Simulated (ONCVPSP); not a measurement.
**An ONCV potential for arsenic, from input to tests**

Do these settings give a usable potential? It is generated, then checked for transferability, scattering, ghosts and hardness.

Program: ONCVPSP 4.0.1.1 (patched build). Reference atom: PBE, scalar-relativistic, spherical and spin-unpolarised. All values are calculated.

### Step 1. The atom and the settings

The settings as typed:

| Quantity | Value |
| --- | --- |
| element | arsenic (As, Z = 33) |
| type | optimised norm-conserving Vanderbilt (ONCV) |
| frozen core | [Ar] 3d10 |
| valence charge | 5 |
| reference configuration | 4s2 4p3 |
| partial waves | 4s: rc 1.45 bohr, ncon 5, nbas 9, qcut 5.2 1/bohr, 1 projector; 4p: rc 1.45 bohr, ncon 4, nbas 8, qcut 6.5 1/bohr, 2 projectors, debl 1 Ha; d scattering state at 0.32 Ha: rc 1.50 bohr, ncon 4, nbas 8, qcut 5.7 1/bohr, 2 projectors, debl 1.4 Ha |
| local potential | polynomial inside 1.30 bohr (lpopt 5, dvloc0 0 Ha) |
| core correction | not asked for |

The outer shells as boxes (Hund's rule for the drawing; the calculation is spin-unpolarised):

```
[Ar] core
3d [↑↓][↑↓][↑↓][↑↓][↑↓]
4s [↑↓]
4p [↑ ][↑ ][↑ ]
```

The nodes and maxima of the atom's own shells, from an earlier all-electron run, set the scale for the radii.

All-electron outer shells of the reference configuration (PBE, scalar-relativistic, ld1.x):

```tsv
shell	level (eV)	outermost node (bohr)	outermost maximum (bohr)
3p	-133.68	0.22	0.52
3d	-40.65	–	0.47
4s	-14.49	0.73	1.61
4p	-5.19	0.78	2.00
```

### Step 2. The generation run

Contents of As.dat:

```
# ATOM AND REFERENCE CONFIGURATION
# atsym  z   nc   nv     iexc    psfile
  As 33.00    6    2        4      upf
#
#   n    l    f
    1    0    2.00
    2    0    2.00
    2    1    6.00
    3    0    2.00
    3    1    6.00
    3    2   10.00
    4    0    2.00
    4    1    3.00
#
# PSEUDOPOTENTIAL AND OPTIMIZATION
# lmax
    2
#
#   l,   rc,      ep,       ncon, nbas, qcut
    0    1.45    0.00    5    9    5.20
    1    1.45    0.00    4    8    6.50
    2    1.50    0.32    4    8    5.70
#
# LOCAL POTENTIAL
# lloc, lpopt,  rc(5),   dvloc0
    4    5    1.30    0.00
#
# VANDERBILT-KLEINMAN-BYLANDER PROJECTORs
# l, nproj, debl
    0    1    1.10
    1    2    1.00
    2    2    1.40
#
# MODEL CORE CHARGE
# icmod, fcfact, rcfact
    0    0.00    0.00
#
# LOG DERIVATIVE ANALYSIS
# epsh1, epsh2, depsh
   -2.00    5.00    0.02
#
# OUTPUT GRID
# rlmax, drl
    6.00    0.01
#
# TEST CONFIGURATIONS
# ncnf
    4
# nvcnf
#   n    l    f
    2
    4    0    2.00
    4    1    2.00
#
    2
    4    0    2.00
    4    1    1.00
#
    2
    4    0    2.00
    4    1    0.00
#
    2
    4    0    1.00
    4    1    0.00
#
```

Command:

```sh
$ oncvpsp.x < As.dat > As.out
```

Output in As.out (without the consistency checks and plot data):

```text
ONCVPSP  (Optimized Norm-Conservinng Vanderbilt PSeudopotential)
scalar-relativistic version 4.0.1.1, modified

#   n    l    f        energy (Ha)
    1    0    2.00    -4.3068475E+02
    2    0    2.00    -5.4637418E+01
    2    1    6.00    -4.7908348E+01
    3    0    2.00    -6.9936029E+00
    3    1    6.00    -4.9125576E+00
    3    2   10.00    -1.4936966E+00
    4    0    2.00    -5.3265325E-01
    4    1    3.00    -1.9091332E-01

Reference configufation results
  iterations    23
  all-electron total energy (Ha)   -2.26080651D+03

Begin loop to  construct optimized pseudo wave functions
and semi-local pseudopoentials for all angular momenta

Calculating optimized projector #   1

 for l=   0

    Fraction of norm inside rc  0.260310
    Optimizing pswf for qcut=   5.20 a_B^-1,  ecut=  13.54 Ha
    Residual kinetic energy error=  1.04D-03 Ha

    Energy error per electron        Cutoff
         Ha          eV             Ha
         0.01000     0.27211        6.78
         0.00100     0.02721       15.27
         0.00010     0.00272       97.47
         0.00001     0.00027      112.70

   Wellstate for l =  1  n =  5
     eigenvalue =   0.8091
     asymptotic potential =   1.3091
     half-point radius =  4.0036

Calculating optimized projector #   1

 for l=   1

    Fraction of norm inside rc  0.119783
    Optimizing pswf for qcut=   6.50 a_B^-1,  ecut=  21.12 Ha
    Residual kinetic energy error=  2.45D-04 Ha

    Energy error per electron        Cutoff
         Ha          eV             Ha
         0.01000     0.27211        2.42
         0.00100     0.02721        9.00
         0.00010     0.00272       54.61
         0.00001     0.00027       97.68

Calculating optimized projector #   2

 for l=   1

    Fraction of norm inside rc  0.110306
    Optimizing pswf for qcut=   6.50 a_B^-1,  ecut=  21.12 Ha
    Residual kinetic energy error=  1.23D-03 Ha

    Energy error per electron        Cutoff
         Ha          eV             Ha
         0.01000     0.27211       10.20
         0.00100     0.02721       22.58
         0.00010     0.00272      113.78
         0.00001     0.00027      134.54

   Wellstate for l =  2  n =  4
     eigenvalue =   0.3200
     asymptotic potential =   0.8200
     half-point radius =  4.6906

   Wellstate for l =  2  n =  5
     eigenvalue =   1.7200
     asymptotic potential =   2.2200
     half-point radius =  3.5258

Calculating optimized projector #   1

 for l=   2

    Fraction of norm inside rc  0.043945
    Optimizing pswf for qcut=   5.69 a_B^-1,  ecut=  16.21 Ha
    Residual kinetic energy error=  1.61D-02 Ha

    Energy error per electron        Cutoff
         Ha          eV             Ha
         0.01000     0.27211       19.71
         0.00100     0.02721       94.83
         0.00010     0.00272      111.15
         0.00001     0.00027      171.44

Calculating optimized projector #   2

 for l=   2

    Fraction of norm inside rc  0.123763
    Optimizing pswf for qcut=   5.69 a_B^-1,  ecut=  16.21 Ha
    Residual kinetic energy error=  7.11D-02 Ha

    Energy error per electron        Cutoff
         Ha          eV             Ha
         0.01000     0.27211       86.10
         0.00100     0.02721      135.58
         0.00010     0.00272      172.97
         0.00001     0.00027      257.49

Construct Vanderbilt / Kleinmman-Bylander projectors

B matrix Hermiticity error, ll=   1
   1   2    4.2979E-05

  Orthonormal projector coefficients -1.3452E+01  2.8784E+00

B matrix Hermiticity error, ll=   2
   1   2    4.7167E-05

  Orthonormal projector coefficients -2.0723E+01  8.9498E+00

Pseudoatom total energy   -6.146710

Diagnostic tests using Vanderbilt-Kleinman-Bylander pseudopotentials
  1 or more projectors used as specified by nproj input data

   l    rcore       rmatch      e in        delta e   norm test  slope test

   0   1.4567435   1.5009734  -0.5326533  -0.0000021   1.0000018   0.9999770

   1   1.4567435   1.5009734  -0.1909133   0.0000046   1.0000402   1.0000316
   1   1.4567435   1.5009734   0.8090867   0.0000209   1.0001538   1.0001538

   2   1.5009734   1.5465462   0.3200000   0.0000184   1.0003582   1.0003582
run_diag: lschvkbbe ERROR   2   3   2  60  1.71999999E+00  1.49799999E+00
   2   1.5009734   1.5465462   1.7200000  -0.2220000   0.7420250   0.3238482

 Testing for bound ghosts
   n   l    E NL Schr. Eq   E Basis Diag.   E Cutoff

   1   0       -0.532655       -0.519404    122.56

       1                       -3.649517    141.21  WARNING - GHOST(-)
   2   1       -0.190909       -0.138083    141.21

       2                       -1.063813    151.05  WARNING - GHOST(-)

 Testing for highly-localized positive-energy ghosts
       l    <radius>/rc     E Basis Diag.   E Cutoff

       0        0.455132        0.241186    122.56  WARNING - GHOST(+)

Test configuration 0

   n   l     f        eae           eps        diff
   1   0  2.0000 -430.68474654
   2   0  2.0000  -54.63741766
   2   1  6.0000  -47.90834793
   3   0  2.0000   -6.99360286
   3   1  6.0000   -4.91255763
   3   2 10.0000   -1.49369658
   4   0  2.0000   -0.53265325   -0.53265533   -2.08D-06
   4   1  3.0000   -0.19091332   -0.19090868    4.64D-06

    Total energies and differences
      AE_ref= -2.26080651D+03  AE_tst= -2.26080651D+03  dif=  0.00D+00
      PS_ref= -6.14670954D+00  PS_tst= -6.14670954D+00  dif= -3.55D-15
      PSP excitation error=  3.55D-15

Test configuration 1

   n   l     f        eae           eps        diff
   1   0  2.0000 -431.04793338
   2   0  2.0000  -54.99773572
   2   1  6.0000  -48.26903610
   3   0  2.0000   -7.35274464
   3   1  6.0000   -5.27167127
   3   2 10.0000   -1.85213267
   4   0  2.0000   -0.85830378   -0.85851522   -2.11D-04
   4   1  2.0000   -0.49022998   -0.49042629   -1.96D-04

    Total energies and differences
      AE_ref= -2.26080651D+03  AE_tst= -2.26047028D+03  dif=  3.36D-01
      PS_ref= -6.14670954D+00  PS_tst= -5.81035381D+00  dif=  3.36D-01
      PSP excitation error= -1.27D-04

Test configuration 2

   n   l     f        eae           eps        diff
   1   0  2.0000 -431.48242963
   2   0  2.0000  -55.42607330
   2   1  6.0000  -48.69813149
   3   0  2.0000   -7.77848885
   3   1  6.0000   -5.69728781
   3   2 10.0000   -2.27619489
   4   0  2.0000   -1.22918273   -1.22943502   -2.52D-04
   4   1  1.0000   -0.83306953   -0.83323249   -1.63D-04

    Total energies and differences
      AE_ref= -2.26080651D+03  AE_tst= -2.25981179D+03  dif=  9.95D-01
      PS_ref= -6.14670954D+00  PS_tst= -5.15151184D+00  dif=  9.95D-01
      PSP excitation error= -4.81D-04

Test configuration 3

   n   l     f        eae           eps        diff
   1   0  2.0000 -431.97662462
   2   0  2.0000  -55.91023323
   2   1  6.0000  -49.18349980
   3   0  2.0000   -8.25834629
   3   1  6.0000   -6.17686237
   3   2 10.0000   -2.75313011
   4   0  2.0000   -1.63281311   -1.62741787    5.40D-03

    Total energies and differences
      AE_ref= -2.26080651D+03  AE_tst= -2.25879371D+03  dif=  2.01D+00
      PS_ref= -6.14670954D+00  PS_tst= -4.13500413D+00  dif=  2.01D+00
      PSP excitation error=  1.09D-03

Test configuration 4

   n   l     f        eae           eps        diff
   1   0  2.0000 -432.57970645
   2   0  2.0000  -56.49755950
   2   1  6.0000  -49.77221425
   3   0  2.0000   -8.84111004
   3   1  6.0000   -6.75872934
   3   2 10.0000   -3.32949030
   4   0  1.0000   -2.09381070   -2.06411281    2.97D-02

    Total energies and differences
      AE_ref= -2.26080651D+03  AE_tst= -2.25693244D+03  dif=  3.87D+00
      PS_ref= -6.14670954D+00  PS_tst= -2.28705746D+00  dif=  3.86D+00
      PSP excitation error=  1.44D-02
```

Run time: 4.4 s. Hardware: 1 thread of Neoverse-N1, shared host.

Partial waves on a coarse radial grid (AE all-electron, PS pseudo):

| r (bohr) | 4p AE | 4p PS |
| --- | --- | --- |
| 0.075 | 0.1503 | 0.0022 |
| 0.150 | 0.1309 | 0.0089 |
| 0.225 | -0.0192 | 0.0203 |
| 0.300 | -0.1660 | 0.0363 |
| 0.375 | -0.2550 | 0.0563 |
| 0.450 | -0.2808 | 0.0793 |
| 0.525 | -0.2561 | 0.1048 |
| 0.600 | -0.1979 | 0.1328 |
| 0.675 | -0.1200 | 0.1638 |
| 0.750 | -0.0329 | 0.1981 |
| 0.825 | 0.0564 | 0.2352 |
| 0.900 | 0.1432 | 0.2740 |
| 0.975 | 0.2247 | 0.3136 |
| 1.050 | 0.2993 | 0.3538 |
| 1.125 | 0.3663 | 0.3949 |
| 1.200 | 0.4254 | 0.4374 |
| 1.275 | 0.4769 | 0.4803 |
| 1.350 | 0.5210 | 0.5214 |
| 1.425 | 0.5583 | 0.5582 |
| 1.500 | 0.5892 | 0.5892 |
| 1.575 | 0.6142 | 0.6142 |
| 1.650 | 0.6339 | 0.6338 |
| 1.725 | 0.6487 | 0.6486 |
| 1.800 | 0.6591 | 0.6590 |
| 1.875 | 0.6656 | 0.6655 |
| 1.950 | 0.6685 | 0.6685 |

### Step 3. The configuration tests of the same run

Energies count from the reference configuration 4s2 4p3; the error is all-electron less pseudo.

```csv
valence configuration,charge,ΔE all-electron (eV),error AE − PS (meV)
4s2 4p2,+1,9.149,-3.5
4s2 4p1,+2,27.068,-13
4s2 4p0,+3,54.771,+30
4s1 4p0,+4,105.418,+392
```

### Step 4. Scattering by logarithmic derivatives

Taken from the files of the generation run. The phase is arctan(r·R′/R) of the radial function R, unwrapped, with energies in Ha. A pole is an energy at which the radial function vanishes at the test radius. The pseudo phase is shifted by a multiple of π to meet the all-electron one at the reference energy. Levels narrower than the energy grid can be missing from the poles. The last column is the largest difference on the grid between −0.5 and +0.5 Ha.

```tsv
channel	radius (bohr)	reference (Ha)	poles AE	poles PS	window around the reference with phases within 0.05 rad (Ha)	largest difference near zero (rad)
s	1.47	-0.53	3.83	0.24, 4.12	below 0.0	2.831
p	1.47	-0.19	4.86	4.99	the whole range	0.000
d	1.52	0.32	-1.31	-0.96	above -0.7	0.011
```

Phases (rad) along the scan:

| E (Ha) | s AE | s PS | d AE | d PS |
| --- | --- | --- | --- | --- |
| -1.98 | 0.745 | 0.706 | 0.686 | 1.118 |
| -1.62 | 0.532 | 0.495 | -0.864 | 0.991 |
| -1.26 | 0.224 | 0.195 | -1.618 | 0.271 |
| -0.90 | -0.167 | -0.178 | -1.813 | -1.663 |
| -0.54 | -0.547 | -0.547 | -1.932 | -1.906 |
| -0.18 | -0.835 | -0.850 | -2.046 | -2.041 |
| 0.18 | -1.032 | -1.213 | -2.183 | -2.183 |
| 0.54 | -1.165 | -4.191 | -2.376 | -2.375 |
| 0.90 | -1.260 | -4.340 | -2.669 | -2.667 |
| 1.26 | -1.331 | -4.426 | -3.092 | -3.091 |
| 1.62 | -1.385 | -4.489 | -3.557 | -3.557 |
| 1.98 | -1.429 | -4.538 | -3.917 | -3.916 |
| 2.34 | -1.464 | -4.577 | -4.149 | -4.147 |
| 2.70 | -1.495 | -4.611 | -4.299 | -4.294 |
| 3.06 | -1.522 | -4.640 | -4.401 | -4.393 |
| 3.42 | -1.546 | -4.667 | -4.475 | -4.463 |
| 3.78 | -1.568 | -4.691 | -4.531 | -4.516 |
| 4.14 | -1.589 | -4.714 | -4.575 | -4.556 |
| 4.50 | -1.609 | -4.736 | -4.612 | -4.589 |
| 4.86 | -1.630 | -4.759 | -4.643 | -4.616 |

### Step 5. Plane-wave cutoff and ghosts

Read off the output, the cutoffs (Ha) at which the residual kinetic energy of the hardest occupied pseudo-wave falls to 1 and 0.1 mHa per electron: 15 Ha and 97 Ha.

The program's own ghost test: GHOST(-) flagged for p at -99.3 eV, d at -28.9 eV; GHOST(+) flagged for s at 6.6 eV.

Cutoff (Ha) at which the first wave of each channel reaches a given error (Ha per electron):

| error | s | p | d |
| --- | --- | --- | --- |
| 1.0e-02 | 6.8 | 2.4 | 19.7 |
| 3.2e-03 | 8.5 | 4.5 | 62.4 |
| 1.0e-03 | 15.3 | 9.0 | 94.8 |
| 3.2e-04 | 80.3 | 19.6 | 103.6 |
| 1.0e-04 | 97.5 | 54.6 | 111.2 |
| 3.2e-05 | 106.4 | 88.5 | 137.6 |
| 1.0e-05 | 112.7 | 97.7 | 171.4 |

### Step 6. What came out

| quantity | value |
| --- | --- |
| cutoffs for 1 and 0.1 mHa per electron, occupied waves | 15 Ha and 97 Ha |
| bound ghosts | p at -99.31 eV, d at -28.95 eV |
| GHOST(+) flags | s at 7 eV |
| largest test error (AE − PS) | +392 meV, for 4s1 4p0 |
| largest phase difference near zero energy, channels read | 2.831 rad |

In words: It has a bound ghost (p, d), a state that the atom doesn't have, and that rules the file out. By total energies transferability is poor: the largest error is 392 meV on 105.4 eV, for 4s1 4p0. That test lies far up in energy; among those under 40 eV, nearer to bonding, the largest error is 13 meV. It counts as soft on the atom at that tolerance, with 15 Ha needed at the looser tolerance. The tighter tolerance needs 97 Ha, and converged work needs a cutoff nearer that. At the looser tolerance the 4s wave is the slowest; 4p needs 9 Ha. That counts occupied waves only; other projectors can need more. Near zero energy the largest phase difference among the channels read is 2.83 rad, in the s channel. A step near π is an extra or missing state, not a misfit of shape. The pseudo curves have a pole with no partner nearby in the atom's: s at 0.24 Ha. At positive energy that is a spurious or a displaced resonance. The program also flags highly localised states, GHOST(+) (s).
